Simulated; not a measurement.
# Be2As: a trial structure relaxed, part 2 of 2

Aim: relax Be2As from this start, YCd2 type (P-3m1, No. 164), and see where it ends.

DFT PBE, scalar-relativistic, plane waves, PAW. Earlier steps stand in the parts before.

## 4. Relaxing cell and atoms

Input file input.yaml:

```yaml
crystal:
  lattice:
    - [3.6326015825, 0.0, 0.0]
    - [-1.8163007912, 3.1459252522, 0.0]
    - [0.0, 0.0, 3.2471234884]
  atoms:
    - { symbol: Be, position: [0.3333333333, 0.6666666667, 0.4818310032] }
    - { symbol: Be, position: [0.6666666667, 0.3333333333, 0.5181689968] }
    - { symbol: As, position: [0.0, 0.0, 0.0] }
basis:
  ecutwfc: 420
kpoints:
  mp_grid: { grid: [12, 12, 14] }
hamiltonian:
  xc: pbe
scf:
  occupations: { method: gaussian, width: 0.1 }
output:
  forces: true
  stress: true
  eigenvalues: true
relax:
  adjacent_minimum: "off"
  f_tol: 0.01
  max_steps: 80
  cell: { stress_tol: 0.05 }
```

Started as:

```sh
$ dft run input.yaml --threads 1 --pin off --max-ram 2560MiB --backend cpu --events-out ev --progress --plain --runs-dir out
```

Log:

```text
Warning: RAYON_NUM_THREADS=1 ignored (pool sized by the plan → 1); use --threads N
Engine: dft, x86_64-unknown-linux-gnu
Pseudopotentials: kind: paw
Pseudopotential: Be, paw, valence charge 2, recommended cutoff 420 eV (normal), Be.paw
Pseudopotential: As, paw, valence charge 15, recommended cutoff 420 eV (normal), As.paw
Functional definition: PBE
  parameter kappa = 0.804
  parameter beta = 0.06672455060314922
  exchange = pbe_x(kappa = kappa, mu = beta*pi^2/3)
  correlation = pbe_c(beta = beta)
Crystal: 3 atoms, lattice volume = 37.108 Å³
Basis set: ecut = 420 eV, 719 PW (Γ), exchange–correlation on 50×50×48 points (8 copies of the dense FFT grid, shifted against one another)
Bands: 14, of which v1, the nominal top of the filled ones, is band 10 counted from 1 (9 counted from 0)
Symmetry: 12 space group operations
Space group: P-3m1 (ITA 164), of the structure as read, at distance tolerance 3.3e-5 Å
k-points: 224 of 2016
Non-local potential: Be, projectors of the file, l = 0: 2, l = 1: 2, l = 2: 1
Non-local potential: As, projectors of the file, l = 0: 2, l = 1: 2, l = 2: 3, l = 3: 1
PAW form: soft (Blöchl's): semilocal exchange-correlation on the pseudo side does not see the compensation charge
PAW one-centre angular grid: Be, 110 points (default); XC on 64 Gauss nodes
PAW one-centre angular grid: As, 590 points (default); XC on 64 Gauss nodes
Initial density: superposition of atomic densities (neutral atoms: chi_scale 0, normalization atom), corrected by the library's trained network
Initial wavefunctions: pseudopotential atomic-orbital guess
Functional: x = pbe(κ = 0.804, μ = 0.2195149727645171), c = pbe(β = 0.06672455060314922)
SCF iter   1: F=—  HF=-5040.080040 eV  |F-HF|=—  |Δ(HF+E_count)|=         —  Δρ=2.02e-3  dr2=1.84e-3  ethr=1.77e-3  ⟨swp⟩=5.2  Hψ=17433  notcnv=0
preconditioner: auto → none  [metal: Δε(μ)=0.010 eV  Ē_g=9.676 eV  σ=0.100 eV  W_gap=0.06  n_scr=8 (ndim 8)  ℏωp=18.3 eV  f_vac=0.000  D(μ)=1.33/eV (n_scr^D=8)  sad-step TF]
SCF iter   2: F=—  HF=-5040.079747 eV  |F-HF|=—  |Δ(HF+E_count)|=   2.92e-4  Δρ=1.09e-3  dr2=4.20e-4  ethr=9.69e-6  ⟨swp⟩=2.0  Hψ=6289  notcnv=0
SCF iter   3: F=—  HF=-5040.079724 eV  |F-HF|=—  |Δ(HF+E_count)|=   2.29e-5  Δρ=3.10e-4  dr2=4.11e-5  ethr=2.21e-6  ⟨swp⟩=2.2  Hψ=4427  notcnv=0
SCF iter   4: F=—  HF=-5040.079729 eV  |F-HF|=—  |Δ(HF+E_count)|=   4.37e-6  Δρ=8.70e-5  dr2=3.49e-6  ethr=2.16e-7  ⟨swp⟩=2.1  Hψ=5044  notcnv=0
iter 5 did not close the SCF: its close was put off for the readings that it lacked (scf_convergence_deferred on its scf_iter line)
SCF iter   5: F=-5040.079728 eV  HF=-5040.079728 eV  |F-HF|=3.09e-8  |Δ(HF+E_count)|=   1.09e-6  Δρ=2.04e-5  dr2=8.06e-8  ethr=1.84e-8  ⟨swp⟩=2.0  Hψ=5153  notcnv=0
SCF iter   6: F=-5040.079728 eV  HF=-5040.079728 eV  |F-HF|=2.06e-8  |Δ(HF+E_count)|=   1.66e-9  Δρ=4.02e-6  dr2=9.42e-9  ethr=4.24e-10  ⟨swp⟩=3.1  Hψ=12375  notcnv=0
SCF 1 converged in 6 iterations: F = -5040.079728 eV  dr2 = 9.42e-9
relax step   1: F+E_penalty+E_count = -5040.07972754 eV  Δ(F+E_penalty+E_count) = +0.000e0 eV  max|allowed force component| = 1.564e-2 eV/Å  Δτ_max = 0.0000 Å  P = -0.309 GPa  Ω = 37.108 Å³  (6 SCF iters, dr2 threshold 1.00e-7 eV, accepted)
Crystal: 3 atoms, lattice volume = 37.457 Å³
Basis set: ecut = 420 eV, 743 PW (Γ), exchange–correlation on 50×50×48 points (8 copies of the dense FFT grid, shifted against one another)
Initial density: handed on by an earlier stage of this run
Initial wavefunctions: those handed on with the density
iter 1 solved again at ethr=6.64e-6 eV; its pass at ethr=3.10e-3 eV (dr2=1.26e-3 eV) is discarded
SCF iter   1: F=—  HF=-5040.081953 eV  |F-HF|=—  |Δ(HF+E_count)|=         —  Δρ=1.76e-3  dr2=1.19e-3  ethr=6.64e-6  ⟨swp⟩=1.9  Hψ=22784  notcnv=0
preconditioner: auto → none  [metal: Δε(μ)=0.010 eV  Ē_g=9.603 eV  σ=0.100 eV  W_gap=0.06  n_scr=8 (ndim 8)  ℏωp=18.2 eV  f_vac=0.000  D(μ)=0.99/eV (n_scr^D=8)]
SCF iter   2: F=—  HF=-5040.081791 eV  |F-HF|=—  |Δ(HF+E_count)|=   1.62e-4  Δρ=7.49e-4  dr2=2.06e-4  ethr=6.27e-6  ⟨swp⟩=2.2  Hψ=4252  notcnv=0
SCF iter   3: F=—  HF=-5040.081787 eV  |F-HF|=—  |Δ(HF+E_count)|=   3.59e-6  Δρ=3.95e-4  dr2=3.73e-5  ethr=1.08e-6  ⟨swp⟩=2.6  Hψ=5157  notcnv=0
SCF iter   4: F=—  HF=-5040.081793 eV  |F-HF|=—  |Δ(HF+E_count)|=   5.54e-6  Δρ=1.79e-4  dr2=7.85e-6  ethr=1.96e-7  ⟨swp⟩=1.1  Hψ=3261  notcnv=0
SCF iter   5: F=—  HF=-5040.081794 eV  |F-HF|=—  |Δ(HF+E_count)|=   9.84e-7  Δρ=4.11e-5  dr2=3.77e-7  ethr=4.13e-8  ⟨swp⟩=1.8  Hψ=3913  notcnv=0
SCF iter   6: F=-5040.081794 eV  HF=-5040.081794 eV  |F-HF|=3.51e-9  |Δ(HF+E_count)|=   1.01e-7  Δρ=6.00e-6  dr2=6.31e-9  ethr=1.58e-9  ⟨swp⟩=4.9  Hψ=13788  notcnv=0
SCF 2 converged in 6 iterations: F = -5040.081794 eV  dr2 = 6.31e-9
relax step   2: F+E_penalty+E_count = -5040.08179395 eV  Δ(F+E_penalty+E_count) = -2.066e-3 eV  max|allowed force component| = 4.244e-2 eV/Å  Δτ_max = 0.0060 Å  P = -1.384 GPa  Ω = 37.457 Å³  energy of the carried Pulay correction = -6.339e-5 eV  (6 SCF iters, dr2 threshold 3.00e-7 eV, accepted)
Crystal: 3 atoms, lattice volume = 37.178 Å³
iter 1 solved again at ethr=1.03e-6 eV; its pass at ethr=3.10e-3 eV (dr2=1.96e-4 eV) is discarded
SCF iter   1: F=—  HF=-5040.088815 eV  |F-HF|=—  |Δ(HF+E_count)|=         —  Δρ=7.44e-4  dr2=1.91e-4  ethr=1.03e-6  ⟨swp⟩=2.0  Hψ=22245  notcnv=0
preconditioner: auto → none  [metal: Δε(μ)=0.022 eV  Ē_g=9.658 eV  σ=0.100 eV  W_gap=0.12  n_scr=8 (ndim 8)  ℏωp=18.3 eV  f_vac=0.000  D(μ)=1.22/eV (n_scr^D=8)]
SCF iter   2: F=—  HF=-5040.088835 eV  |F-HF|=—  |Δ(HF+E_count)|=   2.03e-5  Δρ=3.38e-4  dr2=3.51e-5  ethr=1.00e-6  ⟨swp⟩=2.3  Hψ=4466  notcnv=0
SCF iter   3: F=—  HF=-5040.088837 eV  |F-HF|=—  |Δ(HF+E_count)|=   2.21e-6  Δρ=1.79e-4  dr2=7.79e-6  ethr=1.85e-7  ⟨swp⟩=2.6  Hψ=5203  notcnv=0
SCF iter   4: F=-5040.088840 eV  HF=-5040.088840 eV  |F-HF|=1.82e-8  |Δ(HF+E_count)|=   2.68e-6  Δρ=1.30e-5  dr2=2.79e-8  ethr=1.58e-9  ⟨swp⟩=3.4  Hψ=12974  notcnv=0
SCF 3 converged in 4 iterations: F = -5040.088840 eV  dr2 = 2.79e-8
relax step   3: F+E_penalty+E_count = -5040.08883998 eV  Δ(F+E_penalty+E_count) = -7.046e-3 eV  max|allowed force component| = 2.831e-2 eV/Å  Δτ_max = 0.0014 Å  P = -0.691 GPa  Ω = 37.178 Å³  energy of the carried Pulay correction = -1.287e-5 eV  (4 SCF iters, dr2 threshold 3.00e-7 eV, accepted)
[... from here on, the SCF cycles and remarks between the steps are left out ...]
relax step   4: F+E_penalty+E_count = -5040.08990928 eV  Δ(F+E_penalty+E_count) = -1.069e-3 eV  max|allowed force component| = 2.949e-2 eV/Å  Δτ_max = 0.0022 Å  P = -0.292 GPa  Ω = 36.980 Å³  energy of the carried Pulay correction = +2.345e-5 eV  (4 SCF iters, dr2 threshold 3.00e-7 eV, accepted)
relax step   5: F+E_penalty+E_count = -5040.09086495 eV  Δ(F+E_penalty+E_count) = -9.557e-4 eV  max|allowed force component| = 3.472e-2 eV/Å  Δτ_max = 0.0076 Å  P = +0.146 GPa  Ω = 36.762 Å³  energy of the carried Pulay correction = +6.349e-5 eV  (4 SCF iters, dr2 threshold 3.00e-7 eV, accepted)
relax step   6: F+E_penalty+E_count = -5040.09175942 eV  Δ(F+E_penalty+E_count) = -8.945e-4 eV  max|allowed force component| = 4.054e-2 eV/Å  Δτ_max = 0.0120 Å  P = +0.120 GPa  Ω = 36.779 Å³  energy of the carried Pulay correction = +6.027e-5 eV  (5 SCF iters, dr2 threshold 9.38e-8 eV, accepted)
relax step   7: F+E_penalty+E_count = -5040.10375257 eV  Δ(F+E_penalty+E_count) = -1.199e-2 eV  max|allowed force component| = 8.384e-2 eV/Å  Δτ_max = 0.0971 Å  P = -0.035 GPa  Ω = 36.976 Å³  energy of the carried Pulay correction = +2.420e-5 eV  (6 SCF iters, dr2 threshold 1.16e-7 eV, accepted)
relax step   8: F+E_penalty+E_count = -5040.15198365 eV  Δ(F+E_penalty+E_count) = -4.823e-2 eV  max|allowed force component| = 1.417e-1 eV/Å  Δτ_max = 0.1889 Å  P = +0.711 GPa  Ω = 37.322 Å³  energy of the carried Pulay correction = -3.907e-5 eV  (6 SCF iters, dr2 threshold 3.00e-7 eV, accepted)
relax step   9: F+E_penalty+E_count = -5040.17535055 eV  Δ(F+E_penalty+E_count) = -2.337e-2 eV  max|allowed force component| = 2.008e-1 eV/Å  Δτ_max = 0.0391 Å  P = +1.931 GPa  Ω = 37.037 Å³  energy of the carried Pulay correction = +1.293e-5 eV  (5 SCF iters, dr2 threshold 3.00e-7 eV, accepted)
relax step  10: F+E_penalty+E_count = -5040.21741929 eV  Δ(F+E_penalty+E_count) = -4.207e-2 eV  max|allowed force component| = 2.024e-1 eV/Å  Δτ_max = 0.1145 Å  P = +3.606 GPa  Ω = 37.256 Å³  energy of the carried Pulay correction = -2.694e-5 eV  (6 SCF iters, dr2 threshold 3.00e-7 eV, accepted)
relax step  11: F+E_penalty+E_count = -5040.24503197 eV  Δ(F+E_penalty+E_count) = -2.761e-2 eV  max|allowed force component| = 1.810e-1 eV/Å  Δτ_max = 0.0617 Å  P = +2.340 GPa  Ω = 38.390 Å³  energy of the carried Pulay correction = -2.302e-4 eV  (6 SCF iters, dr2 threshold 3.00e-7 eV, accepted)
relax step  12: F+E_penalty+E_count = -5040.25797291 eV  Δ(F+E_penalty+E_count) = -1.294e-2 eV  max|allowed force component| = 1.081e-1 eV/Å  Δτ_max = 0.1379 Å  P = +2.483 GPa  Ω = 40.080 Å³  energy of the carried Pulay correction = -5.219e-4 eV  (6 SCF iters, dr2 threshold 3.00e-7 eV, accepted)
relax step  13: F+E_penalty+E_count = -5040.27451564 eV  Δ(F+E_penalty+E_count) = -1.654e-2 eV  max|allowed force component| = 1.045e-1 eV/Å  Δτ_max = 0.0380 Å  P = -2.624 GPa  Ω = 41.682 Å³  energy of the carried Pulay correction = -7.870e-4 eV  (5 SCF iters, dr2 threshold 3.00e-7 eV, accepted)
relax step  14: F+E_penalty+E_count = -5040.27859943 eV  Δ(F+E_penalty+E_count) = -4.084e-3 eV  max|allowed force component| = 1.287e-1 eV/Å  Δτ_max = 0.0210 Å  P = +0.677 GPa  Ω = 40.058 Å³  energy of the carried Pulay correction = -5.182e-4 eV  (5 SCF iters, dr2 threshold 3.00e-7 eV, accepted)
relax step  15: F+E_penalty+E_count = -5040.28611911 eV  Δ(F+E_penalty+E_count) = -7.520e-3 eV  max|allowed force component| = 1.634e-2 eV/Å  Δτ_max = 0.0260 Å  P = +0.190 GPa  Ω = 40.174 Å³  energy of the carried Pulay correction = -5.377e-4 eV  (4 SCF iters, dr2 threshold 3.00e-7 eV, accepted)
relax step  16: F+E_penalty+E_count = -5040.28634184 eV  Δ(F+E_penalty+E_count) = -2.227e-4 eV  max|allowed force component| = 1.329e-3 eV/Å  Δτ_max = 0.0070 Å  P = -0.003 GPa  Ω = 40.334 Å³  energy of the carried Pulay correction = -5.647e-4 eV  (4 SCF iters, dr2 threshold 2.36e-7 eV, accepted)
relax step  17: F+E_penalty+E_count = -5040.28907914 eV  Δ(F+E_penalty+E_count) = -2.737e-3 eV  max|allowed force component| = 1.885e-3 eV/Å  Δτ_max = 0.0000 Å  P = +0.095 GPa  Ω = 40.334 Å³  stress off target by 2.61e-1 GPa  SCF on the basis re-selected at this cell (its energy is not comparable with the rows above)  (6 SCF iters)
relax step  18: F+E_penalty+E_count = -5040.28917105 eV  Δ(F+E_penalty+E_count) = -9.191e-5 eV  max|allowed force component| = 1.571e-3 eV/Å  Δτ_max = 0.0032 Å  P = +0.006 GPa  Ω = 40.434 Å³  energy of the carried Pulay correction = -1.591e-5 eV  (4 SCF iters, dr2 threshold 1.70e-7 eV, accepted)
relax step  19: F+E_penalty+E_count = -5040.28917699 eV  Δ(F+E_penalty+E_count) = -5.943e-6 eV  max|allowed force component| = 6.478e-6 eV/Å  Δτ_max = 0.0016 Å  P = -0.001 GPa  Ω = 40.466 Å³  energy of the carried Pulay correction = -2.106e-5 eV  (5 SCF iters, dr2 threshold 9.68e-9 eV, accepted)
iter 1 solved again at ethr=6.22e-8 eV; its pass at ethr=3.10e-3 eV (dr2=1.18e-5 eV) is discarded
SCF iter   1: F=—  HF=-5040.289199 eV  |F-HF|=—  |Δ(HF+E_count)|=         —  Δρ=3.04e-6  dr2=1.58e-9  ethr=6.22e-8  ⟨swp⟩=2.1  Hψ=24727  notcnv=0
eigensolver tolerance schedule: the retry pair's looser diagonalisation over-reported the residual by 7480.10 of it (diagonalisation noise at 0.18 of the residual, at the tolerance the schedule requests for it); recorded, not acted on — ethr = c·dr2/N_el stays at c = 1.0e-1
preconditioner: auto → none  [metal: Δε(μ)=0.016 eV  Ē_g=9.595 eV  σ=0.100 eV  W_gap=0.09  n_scr=8 (ndim 8)  ℏωp=17.5 eV  f_vac=0.000  D(μ)=0.83/eV (n_scr^D=2)]
SCF iter   2: F=—  HF=-5040.289198 eV  |F-HF|=—  |Δ(HF+E_count)|=   8.03e-7  Δρ=1.86e-6  dr2=8.09e-10  ethr=8.32e-12  ⟨swp⟩=2.8  Hψ=5823  notcnv=0
SCF iter   3: F=—  HF=-5040.289198 eV  |F-HF|=—  |Δ(HF+E_count)|=  7.59e-10  Δρ=8.50e-7  dr2=1.25e-10  ethr=4.26e-12  ⟨swp⟩=2.0  Hψ=4007  notcnv=0
SCF iter   4: F=-5040.289198 eV  HF=-5040.289198 eV  |F-HF|=3.64e-12  |Δ(HF+E_count)|=  2.26e-10  Δρ=1.66e-7  dr2=5.25e-12  ethr=1.00e-12  ⟨swp⟩=3.2  Hψ=13242  notcnv=0
SCF 20 converged in 4 iterations: F = -5040.289198 eV  dr2 = 5.25e-12
relax step  20: F+E_penalty+E_count = -5040.28919771 eV  Δ(F+E_penalty+E_count) = -2.071e-5 eV  max|allowed force component| = 1.178e-5 eV/Å  Δτ_max = 0.0000 Å  P = -0.001 GPa  Ω = 40.466 Å³  stress off target by 2.79e-3 GPa  SCF on the basis re-selected at this cell (its energy is not comparable with the rows above)  (4 SCF iters)
basis re-selected at this cell: Δ(F+E_penalty+E_count) = -2.071e-5 eV, ΔP = -0.000 GPa vs the last step (what re-selecting the basis moved, of the pressure what is left beyond the Pulay correction that the steps carried, after the strain that the cell walked since its last selection, with what the two solves' SCF thresholds leave and, on support functions, any second-order correction that the steps lacked; it is no measure of the basis error at this ecutwfc). This SCF's stress stands 2.79e-3 GPa from its target on what of the cell is left free (relax.cell.stress_tol is 5.00e-2 GPa) and its largest allowed force component is 1.18e-5 eV/Å (relax.f_tol is 1.00e-2 eV/Å): within both
SCF converged after 4 iterations
Free energy (F): -5040.289198 eV
Harris-Foulkes:  -5040.289198 eV  (|F-HF|=3.64e-12)
Internal energy: -5040.285046 eV  (E = F + TS)
E sigma→0 (E₀):  -5040.287122 eV
Entropy (-TS):   -0.004151 eV (-1.384 meV/atom)
Fermi energy:    8.787501 eV
--- Per-component energies (eV) ---
  E_band       = -237.421760
  E_kinetic    = 140.028542
  E_local      = -1976.881691  (includes V_loc(G=0)·N_el)
  E_nonlocal   = -660.856630
  E_hartree    = 1075.289795
  E_xc         = -116.992959
  E_vxc        = -118.734351  (∫ρ·V_xc dr)
  E_paw        = -1954.663581  (= ΣΔE_a)
  E_vpaw       = 228.442845  (= ΣTr[D̂ρ^β])
  E_aug_tail   = 0.000009  (compensation charges beyond the density's cutoff)
  E_ewald      = -1546.208531
  E_smearing   = -0.004151  (= −TS)
  E_closure    = 0.000000  (closes the sum)
  Σ components = -5040.289198   (vs F -5040.289198, Δ=0.00e0)
--- Forces (eV/Å), atoms counted from 1 ---
  atom   1  Be    -0.00000000    -0.00000000    -0.00001178
  atom   2  Be     0.00000000     0.00000000     0.00001178
  atom   3  As     0.00000000    -0.00000000     0.00000000
  max |Σ_I F_I| component: 5.55e-17 eV/Å
--- Stress (GPa, compression-positive) ---
       -0.002788      -0.000000      -0.000000
       -0.000000      -0.002788       0.000000
        0.000000       0.000000       0.001373
  P = ⅓ Tr σ = -0.0014 GPa (-0.014 kbar)
--- Band table (eV; the first three rows and the last of 224) ---
  k-point 0: bands = ["-26.7444", "-26.7406", "-26.7406", "-26.7111", "-26.7111", "-4.7354", "6.6254", "6.7870", "8.1444", "8.1444", "10.7374", "10.7374", "12.3643", "16.2977"]
  k-point 1: bands = ["-26.7442", "-26.7407", "-26.7407", "-26.7111", "-26.7111", "-4.7031", "5.5155", "7.9448", "8.1707", "8.1707", "10.7839", "10.7839", "12.3956", "16.3241"]
  k-point 2: bands = ["-26.7438", "-26.7408", "-26.7408", "-26.7112", "-26.7112", "-4.6090", "4.4128", "8.2462", "8.2462", "9.1745", "10.9227", "10.9227", "12.4874", "16.4069"]
  k-point 223: bands = ["-26.7425", "-26.7425", "-26.7370", "-26.7081", "-26.7081", "-1.7006", "3.3798", "3.3798", "4.3110", "6.9616", "6.9616", "15.9650", "15.9650", "17.4643"]
--- Relaxed structure (18 steps of the walk, 18 accepted, 2 SCFs on fresh bases) ---
  F+E_penalty+E_count = -5040.28919771 eV   max|allowed force component| = 1.178e-5 eV/Å   (the final SCF, on the basis selected at the relaxed cell)
  cell:  # Å, volume = 40.4659 Å³
    - [3.555151989525009, -2.8251997750978164e-11, 5.458191736682182e-17]
    - [-1.7775759947380374, 3.0788519372575727, -2.7290958683410922e-17]
    - [4.8789888431360544e-17, -3.8771551907375347e-28, 3.6969381578023244]
  atoms:
    - { symbol: Be, position: [0.3333333333333332, 0.6666666666666664, 0.2865364728903879] }
    - { symbol: Be, position: [0.6666666666666665, 0.3333333333333332, 0.7134635271096117] }
    - { symbol: As, position: [-1.1088739291522561e-33, -5.498923340576415e-34, 4.25161153011297e-18] }
```

Wall time 69 s (1 thread of Intel Xeon 6975P-C (Granite Rapids), shared host); peak memory 0.45 GiB.

Relaxation path:

| step | E - E(step 1) (eV/cell) | largest force component (eV/Å) | pressure (GPa) | volume (Å³) |
| --- | --- | --- | --- | --- |
| 1 | 0.0000 | 0.0156 | -0.31 | 37.11 |
| 2 | -0.0021 | 0.0424 | -1.38 | 37.46 |
| 3 | -0.0091 | 0.0283 | -0.69 | 37.18 |
| 4 | -0.0102 | 0.0295 | -0.29 | 36.98 |
| 5 | -0.0111 | 0.0347 | 0.15 | 36.76 |
| 6 | -0.0120 | 0.0405 | 0.12 | 36.78 |
| 7 | -0.0240 | 0.0838 | -0.03 | 36.98 |
| 8 | -0.0723 | 0.1417 | 0.71 | 37.32 |
| 9 | -0.0956 | 0.2008 | 1.93 | 37.04 |
| 10 | -0.1377 | 0.2024 | 3.61 | 37.26 |
| 11 | -0.1653 | 0.1810 | 2.34 | 38.39 |
| 12 | -0.1782 | 0.1081 | 2.48 | 40.08 |
| 13 | -0.1948 | 0.1045 | -2.62 | 41.68 |
| 14 | -0.1989 | 0.1287 | 0.68 | 40.06 |
| 15 | -0.2064 | 0.0163 | 0.19 | 40.17 |
| 16 | -0.2066 | 0.0013 | 0.00 | 40.33 |
| 17 | -0.2094 | 0.0019 | 0.10 | 40.33 |
| 18 | -0.2094 | 0.0016 | 0.01 | 40.43 |
| 19 | -0.2094 | 0.0000 | 0.00 | 40.47 |
| 20 | -0.2095 | 0.0000 | 0.00 | 40.47 |

Step 1 is the start. Steps 17, 20 each repeat the geometry before them on a plane-wave basis chosen anew, so the energy can jump there without any move.

|  | before | after | change |
| --- | --- | --- | --- |
| a (Å) | 3.633 | 3.555 | -2.1 % |
| b (Å) | 3.633 | 3.555 | -2.1 % |
| c (Å) | 3.247 | 3.697 | +13.9 % |
| volume (Å³/atom) | 12.37 | 13.49 | +9.0 % |
| shortest distance (Å) | 2.101 | 2.310 | +10.0 % |
| space group (0.01 Å) | P-3m1 | P-3m1 | same |

The run keeps the 12 symmetry operations of the start, so it could not have lowered the symmetry.

## 5. Relaxing again on a mesh for the new cell

Input file input.yaml:

```yaml
crystal:
  lattice:
    - [3.5551519895, 0.0, 0.0]
    - [-1.7775759947, 3.0788519373, 0.0]
    - [0.0, 0.0, 3.6969381578]
  atoms:
    - { symbol: Be, position: [0.3333333333, 0.6666666667, 0.2865364729] }
    - { symbol: Be, position: [0.6666666667, 0.3333333333, 0.7134635271] }
    - { symbol: As, position: [0.0, 0.0, 0.0] }
basis:
  ecutwfc: 420
kpoints:
  mp_grid: { grid: [18, 18, 12] }
hamiltonian:
  xc: pbe
scf:
  occupations: { method: gaussian, width: 0.1 }
output:
  forces: true
  stress: true
  eigenvalues: true
relax:
  adjacent_minimum: "off"
  f_tol: 0.01
  max_steps: 80
  cell: { stress_tol: 0.05 }
```

Started as:

```sh
$ dft run input.yaml --threads 1 --pin off --max-ram 2560MiB --backend cpu --events-out ev --progress --plain --runs-dir out
```

Log, shortened:

```text
Warning: RAYON_NUM_THREADS=1 ignored (pool sized by the plan → 1); use --threads N
[...]
Pseudopotentials: kind: paw
Pseudopotential: Be, paw, valence charge 2, recommended cutoff 420 eV (normal), Be.paw
Pseudopotential: As, paw, valence charge 15, recommended cutoff 420 eV (normal), As.paw
Functional definition: PBE
[...]
Crystal: 3 atoms, lattice volume = 40.466 Å³
[...]
  cell:  # Å, volume = 40.4375 Å³
    - [3.555736567395085, -2.8872366193318247e-11, -3.855751262335604e-33]
    - [-1.7778682836725386, 3.0793581965438586, -2.3900276583743265e-33]
    - [-2.6269307599212446e-33, -6.377220068493019e-33, 3.693130327729132]
  atoms:
    - { symbol: Be, position: [0.33333333333333337, 0.6666666666666666, 0.2870123485978509] }
    - { symbol: Be, position: [0.6666666666666667, 0.33333333333333337, 0.712987651402149] }
    - { symbol: As, position: [-6.03480851059524e-36, -3.0407956091392223e-36, -1.9551353511247238e-20] }
```

It took 24 s on 1 thread of Intel Xeon 6975P-C (Granite Rapids), shared host; peak memory 0.53 GiB.

The steps of the relaxation:

```csv
step,energy from step 1 (eV/cell),largest force component (eV/Å),pressure (GPa),volume (Å³)
1,0.0000,0.0038,0.01,40.47
2,0.0000,0.0054,0.02,40.44
3,0.0000,0.0023,0.01,40.44
4,0.0000,0.0023,0.01,40.44
```

Step 1 is the start. Step 4 repeats the geometry before it on a plane-wave basis chosen anew for that cell, so its energy need not be comparable with the rows above.

|  | before | after | change |
| --- | --- | --- | --- |
| a (Å) | 3.555 | 3.556 | 0.0 % |
| b (Å) | 3.555 | 3.556 | 0.0 % |
| c (Å) | 3.697 | 3.693 | -0.1 % |
| volume (Å³/atom) | 13.49 | 13.48 | -0.1 % |
| shortest distance (Å) | 2.310 | 2.310 | 0.0 % |
| space group (0.01 Å) | P-3m1 | P-3m1 | same |

The run keeps the 12 symmetry operations of the start, so it could not have lowered the symmetry.

## 6. Results

This closing draws on all 2 parts. Changes of volume or cell count from the first structure of part 1.

Formation energies count from the elements, computed with the same settings in runs not shown here.

```
                          quantity                                                                       value
                              cell  a = 3.556 Å, b = 3.556 Å, c = 3.693 Å, α = 90.00°, β = 90.00°, γ = 120.00°
                       space group                                                             P-3m1 (No. 164)
                            volume                                                               13.48 Å³/atom
                   gap on the mesh                                                                none (metal)
formation energy from the elements                                                              +0.460 eV/atom
```

In words: The space group stayed P-3m1, and from the first guess the volume went from 11.65 to 13.48 Å³/atom. The formation energy of +0.46 eV/atom is positive, so the elements lie lower than this structure; another structure of the compound can lie lower.
